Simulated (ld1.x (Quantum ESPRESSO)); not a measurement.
# A PAW potential for Tm, from input to tests

Aim: build the potential from the settings below, then test how well it stands in for the atom: other configurations, scattering, ghost states and the plane-wave cutoff that it needs.

Program: ld1.x (Quantum ESPRESSO) 7.5. Reference atom: PBEsol, scalar-relativistic, spherical and spin-unpolarised. All values are calculated.

## (1) The atom and the settings

The settings as typed:

```json
{"element": "thulium (Tm, Z = 69)", "type": "PAW", "frozen core": "[Kr] 4d10", "valence charge": "23", "reference configuration": "4f13 5s2 5p6 5d0 6s2 6p0", "partial waves": "5s (bound): rcut 1.95, rcutus 2.30 bohr; 6s (bound): rcut 1.95, rcutus 2.30 bohr; 5p (bound): rcut 2.05, rcutus 2.45 bohr; 6p (bound, empty): rcut 2.05, rcutus 2.45 bohr; 5d (bound, empty): rcut 2.30, rcutus 2.70 bohr; 5d channel at 1 Ry: rcut 2.30, rcutus 2.70 bohr; 4f (bound): rcut 0.70, rcutus 0.95 bohr; 4f channel at 4.35 Ry: rcut 0.70, rcutus 0.95 bohr", "local potential": "all-electron potential smoothed inside 1.85 bohr (lloc = -1)", "core correction": "Bessel-smoothed model core inside 0.45 bohr", "augmentation charge": "BESSEL, radius 0.55 bohr"}
```

The nodes and maxima of the atom's own shells, from an earlier all-electron run, set the scale for the radii.

All-electron outer shells of the reference configuration (PBEsol, scalar-relativistic, ld1.x):

```tsv
shell	level (eV)	outermost node (bohr)	outermost maximum (bohr)
4p	-325.97	0.26	0.49
4d	-171.48	0.24	0.50
5s	-53.42	0.59	1.10
5p	-26.94	0.64	1.26
6s	-3.89	1.49	3.33
4f	-3.14	–	0.50
6p	-1.10	1.84	4.67
5d	-0.80	0.72	2.10
```

## (2) The generation run

Tm.in reads:

```
 &input
   title='Tm', zed=69., rel=1, dft='PBESOL', iswitch=3,
   config='[Xe] 4f13 5d0 6s2 6p0',
   nld=4, rlderiv=2.95, eminld=-6.0, emaxld=5.0, deld=0.02
 /
 &inputp
   pseudotype=3, lpaw=.true., tm=.true., lloc=-1, rcloc=1.85,
   nlcc=.true., new_core_ps=.true., rcore=0.45,
   which_augfun='BESSEL', rmatch_augfun=0.55,
   file_pseudopw='Tm.UPF', file_wfcaegen='ae.wfc', file_wfcncgen='nc.wfc', file_beta='beta', file_chi='chi', file_wfcusgen='us.wfc'
 /
8
5S  1  0   2.00   0.00  1.95  2.30  0.0
6S  2  0   2.00   0.00  1.95  2.30  0.0
5P  2  1   6.00   0.00  2.05  2.45  0.0
6P  3  1   0.00   0.00  2.05  2.45  0.0
5D  3  2   0.00   0.00  2.30  2.70  0.0
5D  3  2   0.00   1.00  2.30  2.70  0.0
4F  4  3  13.00   0.00  0.70  0.95  0.0
4F  4  3   0.00   4.35  0.70  0.95  0.0
 &test
   configts(1)='4f13 5s2 5p6 5d0 6s2 6p0'
 /
```

Run with:

```
$ ld1.x < Tm.in > Tm.out
```

The output, Tm.out (without the banner and most projector matrices):

```text
     Program LD1 v.7.5
     --------------------------- All-electron run ----------------------------

     Tm
     scalar relativistic calculation

     atomic number is 69.00
     dft =PBESOL   lsd =0 sic =0 latt =0  beta=0.20 tr2=1.0E-14
     Exchange-correlation= PBESOL
                           (   1   4  10   8   0   0   0)
     mesh =1269 r(mesh) = 101.07810 a.u. xmin = -7.00 dx = 0.01250
     1 Ry =  13.60569312 eV, c = 137.03599908

     n l     nl                  e(Ry)          e(Ha)          e(eV)
     1 0     1S 1( 2.00)     -4356.1639     -2178.0819    -59268.6290
     2 0     2S 1( 2.00)      -734.9716      -367.4858     -9999.7985
     2 1     2P 1( 6.00)      -648.9680      -324.4840     -8829.6601
     3 0     3S 1( 2.00)      -165.1639       -82.5819     -2247.1691
     3 1     3P 1( 6.00)      -139.1267       -69.5634     -1892.9157
     4 0     4S 1( 2.00)       -32.5141       -16.2571      -442.3770
     4 1     4P 1( 6.00)       -23.9586       -11.9793      -325.9733
     3 2     3D 1(10.00)      -106.9820       -53.4910     -1455.5644
     5 0     5S 1( 2.00)        -3.9264        -1.9632       -53.4213
     5 1     5P 1( 6.00)        -1.9798        -0.9899       -26.9362
     4 2     4D 1(10.00)       -12.6034        -6.3017      -171.4787
     4 3     4F 1(13.00)        -0.2306        -0.1153        -3.1375
     5 2     5D 1( 0.00)        -0.0590        -0.0295        -0.8029
     6 0     6S 1( 2.00)        -0.2860        -0.1430        -3.8919
     6 1     6P 1( 0.00)        -0.0808        -0.0404        -1.0987

     final scf error:  2.8E-15 reached in  34 iterations

     Etot =  -27126.386792 Ry,  -13563.193396 Ha, -369073.294224 eV

     Ekin =   29486.387552 Ry,   14743.193776 Ha,  401182.740335 eV
     Encl =  -66686.233853 Ry,  -33343.116926 Ha, -907312.433327 eV
     Eh   =   10635.161712 Ry,    5317.580856 Ha,  144698.746561 eV
     Exc  =    -561.702202 Ry,    -280.851101 Ha,   -7642.347793 eV

     normalization and overlap integrals

     s(1S/1S) =  1.000000  <r> =   0.0200  <r2> =    0.0005  r(max) =   0.0126
     s(2S/2S) =  1.000000  <r> =   0.0849  <r2> =    0.0085  r(max) =   0.0718
     s(2P/2P) =  1.000000  <r> =   0.0754  <r2> =    0.0069  r(max) =   0.0588
     s(3S/3S) =  1.000000  <r> =   0.2210  <r2> =    0.0558  r(max) =   0.2026
     s(3P/3P) =  1.000000  <r> =   0.2204  <r2> =    0.0563  r(max) =   0.2001
     s(4S/4S) =  1.000000  <r> =   0.4979  <r2> =    0.2800  r(max) =   0.4623
     s(4P/4P) =  1.000000  <r> =   0.5286  <r2> =    0.3180  r(max) =   0.4860
     s(3D/3D) =  1.000000  <r> =   0.1999  <r2> =    0.0469  r(max) =   0.1638
     s(5S/5S) =  1.000000  <r> =   1.2301  <r2> =    1.7066  r(max) =   1.0952
     s(5P/5P) =  1.000000  <r> =   1.4734  <r2> =    2.4817  r(max) =   1.2566
     s(4D/4D) =  1.000000  <r> =   0.5718  <r2> =    0.3798  r(max) =   0.4983
     s(4F/4F) =  1.000001  <r> =   0.8111  <r2> =    0.9287  r(max) =   0.4983
     s(5D/5D) =  1.000000  <r> =   3.7196  <r2> =   18.3534  r(max) =   2.0978
     s(6S/6S) =  1.000000  <r> =   3.9540  <r2> =   17.8552  r(max) =   3.3314
     s(6P/6P) =  1.000000  <r> =   5.8078  <r2> =   39.2421  r(max) =   4.6688

     ------------------------ End of All-electron run ------------------------

     --------------------- Generating PAW atomic setup --------------------

      Generating local potential from pseudized AE potential:
      Matching radius rcloc =   1.8500

      Local pseudo, rcloc= 1.851 Estimated cut-off energy=     7.31 Ry

      Computing core charge for nlcc:

       r > 0.45 : true rho core
      Core charge pseudized with two Bessel functions
      Integrated core pseudo-charge :  21.02
      Wfc-us  5S rcutus= 2.318  Estimated cut-off energy=    10.63 Ry
      Wfc-us  6S rcutus= 2.318  Estimated cut-off energy=    21.67 Ry
      Wfc-us  5P rcutus= 2.437  Estimated cut-off energy=    14.41 Ry
      Wfc-us  6P rcutus= 2.437  Estimated cut-off energy=    26.82 Ry
      Wfc-us  5D rcutus= 2.694  Estimated cut-off energy=    15.45 Ry
      Wfc-us  5D rcutus= 2.694  Estimated cut-off energy=    22.98 Ry
      Wfc-us  4F rcutus= 0.943  Estimated cut-off energy=   176.89 Ry
      Wfc-us  4F rcutus= 0.943  Estimated cut-off energy=   260.73 Ry

     Required augmentation: BESSEL   radius:    0.550000
     Suggested rho cutoff for augmentation: 509.82 Ry

     Estimated PAW energy = -938.094326 Ryd

     The PAW screened D coefficients
     2.38546     3.25504     0.00000     0.00000     0.00000     0.00000
     0.00000     0.00000
     3.25504     2.16972     0.00000     0.00000     0.00000     0.00000
     0.00000     0.00000
     0.00000     0.00000    -0.17134     0.54674     0.00000     0.00000
     0.00000     0.00000
     0.00000     0.00000     0.54674     0.21522     0.00000     0.00000
     0.00000     0.00000
     0.00000     0.00000     0.00000     0.00000     0.00363     0.04457
     0.00000     0.00000
     0.00000     0.00000     0.00000     0.00000     0.04457     0.07909
     0.00000     0.00000
     0.00000     0.00000     0.00000     0.00000     0.00000     0.00000
   -10.21739    -5.79277
     0.00000     0.00000     0.00000     0.00000     0.00000     0.00000
    -5.79277    -4.46301

     The PAW descreened D coefficients (US)
     2.49137    -8.12636     0.00000     0.00000     0.00000     0.00000
     0.00000     0.00000
    -8.12636    -7.21078     0.00000     0.00000     0.00000     0.00000
     0.00000     0.00000
     0.00000     0.00000     8.61852    -3.76145     0.00000     0.00000
     0.00000     0.00000
     0.00000     0.00000    -3.76145    -3.26036     0.00000     0.00000
     0.00000     0.00000
     0.00000     0.00000     0.00000     0.00000     1.98571     1.96771
     0.00000     0.00000
     0.00000     0.00000     0.00000     0.00000     1.96771     1.91578
     0.00000     0.00000
     0.00000     0.00000     0.00000     0.00000     0.00000     0.00000
    -0.56052     0.21387
     0.00000     0.00000     0.00000     0.00000     0.00000     0.00000
     0.21387    -0.47372

     ------------------- End of pseudopotential generation -------------------

     [... the all-electron block is printed once more ...]


     Computing logarithmic derivative in   2.95844
     Computing logarithmic derivative in   2.95844
     Computing the partial wave expansion
     R is outside the sphere for l=    0 j= 0.00
     R is outside the sphere for l=    0 j= 0.00
     R is outside the sphere for l=    1 j= 0.00
     R is outside the sphere for l=    1 j= 0.00
     R is outside the sphere for l=    2 j= 0.00
     R is outside the sphere for l=    2 j= 0.00
     R is outside the sphere for l=    3 j= 0.00
     R is outside the sphere for l=    3 j= 0.00

     ---------------------- Testing the pseudopotential ----------------------

     Tm
     scalar relativistic calculation

     atomic number is 69.00   valence charge is 23.00
     dft = SLA  PW   PSX  PSC   lsd =0 sic =0 latt =0  beta=0.20 tr2=1.0E-14
     mesh =1269 r(mesh) = 101.07810 xmin = -7.00 dx = 0.01250

     n l     nl             e AE (Ry)        e PS (Ry)    De AE-PS (Ry)
     4 3     4F   1(13.00)       -0.23060       -0.23096        0.00035
     1 0     5S   1( 2.00)       -3.92639       -3.92666        0.00027
     2 1     5P   1( 6.00)       -1.97978       -1.98003        0.00025
     3 2     5D   1( 0.00)       -0.05901       -0.05913        0.00011
     2 0     6S   1( 2.00)       -0.28605       -0.28612        0.00007
     3 1     6P   1( 0.00)       -0.08075       -0.08081        0.00005

     eps = 8.0E-15  iter = 19

     Etot =  -27126.386792 Ry,  -13563.193396 Ha, -369073.294224 eV
     Etotps =  -938.094346 Ry,    -469.047173 Ha,  -12763.423790 eV

     Ekin =     802.166215 Ry,     401.083107 Ha,   10914.027351 eV
     Encl =   -1602.963060 Ry,    -801.481530 Ha,  -21809.423477 eV
     Ehrt =     424.404067 Ry,     212.202034 Ha,    5774.311500 eV
     Ecxc =    -561.701568 Ry,    -280.850784 Ha,   -7642.339164 eV
     (Ecc =     -73.152266 Ry,     -36.576133 Ha,    -995.287286 eV)

     ---------------------- End of pseudopotential test ----------------------
```

Run time: 3.1 s. Hardware: 1 thread of Neoverse-V1, shared host. (Generation and the later configuration tests together.)

Partial waves on a coarse radial grid (AE all-electron, PS pseudo):

```tsv
r (bohr)	6p AE	6p PS
0.135	-0.0580	-0.0175
0.270	0.0194	-0.0667
0.405	0.0974	-0.1384
0.540	0.0541	-0.2196
0.675	-0.0329	-0.2955
0.810	-0.1087	-0.3532
0.945	-0.1556	-0.3831
1.080	-0.1735	-0.3811
1.215	-0.1679	-0.3489
1.350	-0.1455	-0.2924
1.485	-0.1120	-0.2207
1.620	-0.0718	-0.1435
1.755	-0.0282	-0.0690
1.890	0.0165	-0.0024
2.025	0.0608	0.0543
2.160	0.1036	0.1023
2.295	0.1442	0.1442
2.430	0.1824	0.1824
2.565	0.2179	0.2179
2.700	0.2507	0.2507
2.835	0.2808	0.2808
2.970	0.3081	0.3081
3.105	0.3329	0.3329
3.240	0.3550	0.3550
3.375	0.3747	0.3747
3.510	0.3918	0.3918
```

## (3) Testing the new file in other configurations

Tm.test.in reads:

```
 &input
   title='Tm', zed=69., rel=1, dft='PBESOL', iswitch=2,
   config='[Xe] 4f13 5d0 6s2 6p0'
 /
 &test
   file_pseudo='Tm.UPF', nconf=8,
   configts(1)='4f13 5s2 5p6 5d0 6s2 6p0',
   configts(2)='4f13 5s2 5p6 5d0 6s1 6p0',
   configts(3)='4f13 5s2 5p6 5d0 6s0 6p0',
   configts(4)='4f12 5s2 5p6 5d0 6s0 6p0',
   configts(5)='4f12 5s2 5p6 5d1 6s1 6p0',
   configts(6)='4f13 5s1 5p6 5d0 6s2 6p0',
   configts(7)='4f13 5s2 5p6 5d0 6s1 6p1',
   configts(8)='4f14 5s2 5p6 5d0 6s0 6p0'
 /
```

Run with:

```
$ ld1.x < Tm.test.in > Tm.test.out
```

Tm.test.out, the pseudopotential blocks, each with the warnings that came before it:

```text
     ---------------------- Testing the pseudopotential ----------------------

     Tm
     scalar relativistic calculation

     atomic number is 69.00   valence charge is 23.00
     dft =SLA  PW   PSX  PSC   lsd =0 sic =0 latt =0  beta=0.20 tr2=1.0E-14
     mesh =1269 r(mesh) = 101.07810 xmin = -7.00 dx = 0.01250

     n l     nl             e AE (Ry)        e PS (Ry)    De AE-PS (Ry)
     4 3     4F   1(13.00)       -0.23060       -0.23096        0.00035
     1 0     5S   1( 2.00)       -3.92639       -3.92666        0.00027
     2 1     5P   1( 6.00)       -1.97978       -1.98003        0.00025
     3 2     5D   1( 0.00)       -0.05901       -0.05913        0.00011
     2 0     6S   1( 2.00)       -0.28605       -0.28612        0.00007
     3 1     6P   1( 0.00)       -0.08075       -0.08081        0.00005

     eps = 2.5E-15  iter = 17

     Etot =  -27126.386792 Ry,  -13563.193396 Ha, -369073.294222 eV
     Etotps =  -938.094345 Ry,    -469.047172 Ha,  -12763.423776 eV

     Ekin =     802.166216 Ry,     401.083108 Ha,   10914.027367 eV
     Encl =   -1602.963059 Ry,    -801.481530 Ha,  -21809.423471 eV
     Ehrt =     424.404067 Ry,     212.202033 Ha,    5774.311491 eV
     Ecxc =    -561.701568 Ry,    -280.850784 Ha,   -7642.339164 eV
     (Ecc =     -73.152266 Ry,     -36.576133 Ha,    -995.287286 eV)

     ---------------------- End of pseudopotential test ----------------------

     ---------------------- Testing the pseudopotential ----------------------

     Tm
     [...]
     n l     nl             e AE (Ry)        e PS (Ry)    De AE-PS (Ry)
     4 3     4F   1(13.00)       -0.72063       -0.70304       -0.01759  !
     1 0     5S   1( 2.00)       -4.42226       -4.41349       -0.00877  !
     2 1     5P   1( 6.00)       -2.47462       -2.46430       -0.01032  !
     3 2     5D   1( 0.00)       -0.48335       -0.47956       -0.00380
     2 0     6S   1( 1.00)       -0.67266       -0.67680        0.00414
     3 1     6P   1( 0.00)       -0.40139       -0.40303        0.00164

     eps = 8.7E-15  iter = 22

     Etot =  -27125.911259 Ry,  -13562.955630 Ha, -369066.824272 eV
     Etotps =  -937.617164 Ry,    -468.808582 Ha,  -12756.931402 eV
     dEtot_ae =       0.475533 Ry
     dEtot_ps =       0.477181 Ry,   Delta E=      -0.001648 Ry

     [...]
     ---------------------- End of pseudopotential test ----------------------

     ---------------------- Testing the pseudopotential ----------------------

     Tm
     [...]
     n l     nl             e AE (Ry)        e PS (Ry)    De AE-PS (Ry)
     4 3     4F   1(13.00)       -1.29225       -1.23744       -0.05481  !
     1 0     5S   1( 2.00)       -5.00173       -4.97982       -0.02191  !
     2 1     5P   1( 6.00)       -3.04993       -3.02293       -0.02700  !
     3 2     5D   1( 0.00)       -0.98175       -0.97098       -0.01076  !
     2 0     6S   1( 0.00)       -1.09336       -1.12120        0.02784  !
     3 1     6P   1( 0.00)       -0.75031       -0.76703        0.01672  !

     eps = 8.3E-15  iter = 25

     Etot =  -27125.030639 Ry,  -13562.515320 Ha, -369054.842832 eV
     Etotps =  -936.723701 Ry,    -468.361850 Ha,  -12744.775215 eV
     dEtot_ae =       1.356152 Ry
     dEtot_ps =       1.370644 Ry,   Delta E=      -0.014492 Ry

     [...]
     ---------------------- End of pseudopotential test ----------------------

     BEWARE! Errors in PS-KS equations
     Warning: n=1, l=0 expected 0 nodes, found 1
     Warning: n=2, l=0 expected 1 nodes, found 3
     Warning: n=2, l=1 expected 0 nodes, found 1
     ---------------------- Testing the pseudopotential ----------------------

     Tm
     [...]
     n l     nl             e AE (Ry)        e PS (Ry)    De AE-PS (Ry)
     4 3     4F   1(12.00)       -2.63062       -0.06351       -2.56712  !
     1 0     5S   1( 2.00)       -6.16866       -6.16866        0.00000
     2 1     5P   1( 6.00)       -4.13715       -4.13715        0.00000
     3 2     5D   1( 0.00)       -1.83583       -1.83583        0.00000
     2 0     6S   1( 0.00)       -1.74596       -1.74596        0.00000
     3 1     6P   1( 0.00)       -1.30062       -1.30062        0.00000

     eps = 7.7E-15  iter = 27

     Etot =  -27123.085688 Ry,  -13561.542844 Ha, -369028.380419 eV
     Etotps =  -534.994422 Ry,    -267.497211 Ha,   -7278.969935 eV
     dEtot_ae =       3.301104 Ry
     dEtot_ps =     403.099922 Ry,   Delta E=    -399.798819 Ry

     [...]
     ---------------------- End of pseudopotential test ----------------------
```

5 tests gave no usable energy difference (4f12 5s2 5p6 5d0 6s0 6p0; 4f12 5s2 5p6 5d1 6s1 6p0; 4f13 5s1 5p6 5d0 6s2 6p0; 4f13 5s2 5p6 5d0 6s1 6p1; others); the test run stopped with "negative rho".

The tests as a table, with energies relative to 4f13 5s2 5p6 5d0 6s2 6p0.

```tsv
valence configuration	charge	ΔE all-electron (eV)	error AE − PS (meV)
4f13 5s2 5p6 5d0 6s1 6p0	+1	6.470	-22
4f13 5s2 5p6 5d0 6s0 6p0	+2	18.451	-197
```

## (4) Does it scatter like the atom?

Taken from the files of the generation run. The phase is arctan(r·u′/u) with u = r·R, unwrapped, with energies in Ry. A pole is an energy at which the radial function vanishes at the test radius. The pseudo phase is shifted by a multiple of π to meet the all-electron one at the reference energy. Levels narrower than the energy grid can be missing from the poles. Left out: p, where the overlap operator is not positive , so their phases aren't trusted. The last column is the largest difference on the grid between −1 and +1 Ry.

```tsv
channel	radius (bohr)	reference (Ry)	poles AE	poles PS	window around the reference with phases within 0.05 rad (Ry)	largest difference near zero (rad)
s	2.96	-0.29	-3.90, 2.08	-3.90, 2.09	below 4.7	0.001
d	2.96	-0.06	0.70	-1.21, 0.70	-1.2 to 2.6	0.002
f	2.96	-0.23	-0.21, 3.53	-0.21, 3.53	the whole range	0.003
```

Phases (rad) along the scan:

```tsv
E (Ry)	f AE	f PS	d AE	d PS
-6.00	1.441	1.441	1.432	4.574
-5.48	1.435	1.435	1.425	4.567
-4.96	1.429	1.429	1.418	4.559
-4.44	1.423	1.423	1.409	4.550
-3.92	1.415	1.415	1.398	4.540
-3.40	1.405	1.405	1.385	4.526
-2.88	1.394	1.394	1.368	4.509
-2.36	1.380	1.380	1.345	4.486
-1.84	1.362	1.362	1.311	4.451
-1.32	1.338	1.338	1.254	4.389
-0.80	1.300	1.300	1.131	1.133
-0.28	1.006	1.004	0.587	0.587
0.24	-1.916	-1.916	-1.248	-1.248
0.76	-2.069	-2.069	-1.590	-1.590
1.28	-2.482	-2.482	-1.727	-1.727
1.80	-3.719	-3.717	-1.864	-1.863
2.32	-4.382	-4.382	-2.137	-2.125
2.84	-4.586	-4.586	-3.126	-3.028
3.36	-4.688	-4.688	-4.187	-4.126
3.88	-4.759	-4.759	-4.466	-4.433
4.40	-4.829	-4.829	-4.579	-4.553
4.92	-4.924	-4.923	-4.642	-4.618
```

## (5) Plane-wave convergence, by spherical Bessel functions

This step uses the generator's waves and projectors in a separate script. Basis: spherical Bessel functions vanishing at 20 bohr, q² up to the cutoff; potential fixed at the reference.

No cutoffs are read. The overlap operator is not positive in p (lowest eigenvalue -0.317), so the test is not defined there. Ghost test: ghost state, bound below the all-electron valence or empty levels of the same l: d at -16.5 eV (p not tested).

## (6) Results

| quantity | value |
| --- | --- |
| cutoffs | not determined |
| bound ghosts | d at -16.51 eV |
| largest test error (AE − PS) | -197 meV, for 4f13 5s2 5p6 5d0 6s0 6p0 (5 tests unsolved) |
| largest phase difference near zero energy, channels read | 0.003 rad |
| lowest eigenvalue of the overlap (Bessel basis) | -0.317 (p) |

In words: A bound ghost (d) makes it unfit for use: electrons can fall into a state that the atom doesn't have. The overlap operator is not positive definite in p, so a plane-wave run would break down once the basis is large enough. By total energies transferability is poor: the largest error is 197 meV on 18.5 eV, for 4f13 5s2 5p6 5d0 6s0 6p0. The test run broke off, so later configurations gave nothing; the verdict rests on few tests. No cutoffs are read. Near zero energy the phases of the channels with partial waves that could be evaluated agree within 0.003 rad. The pseudo curves have a pole with no partner nearby in the atom's: d at -1.21 Ry.
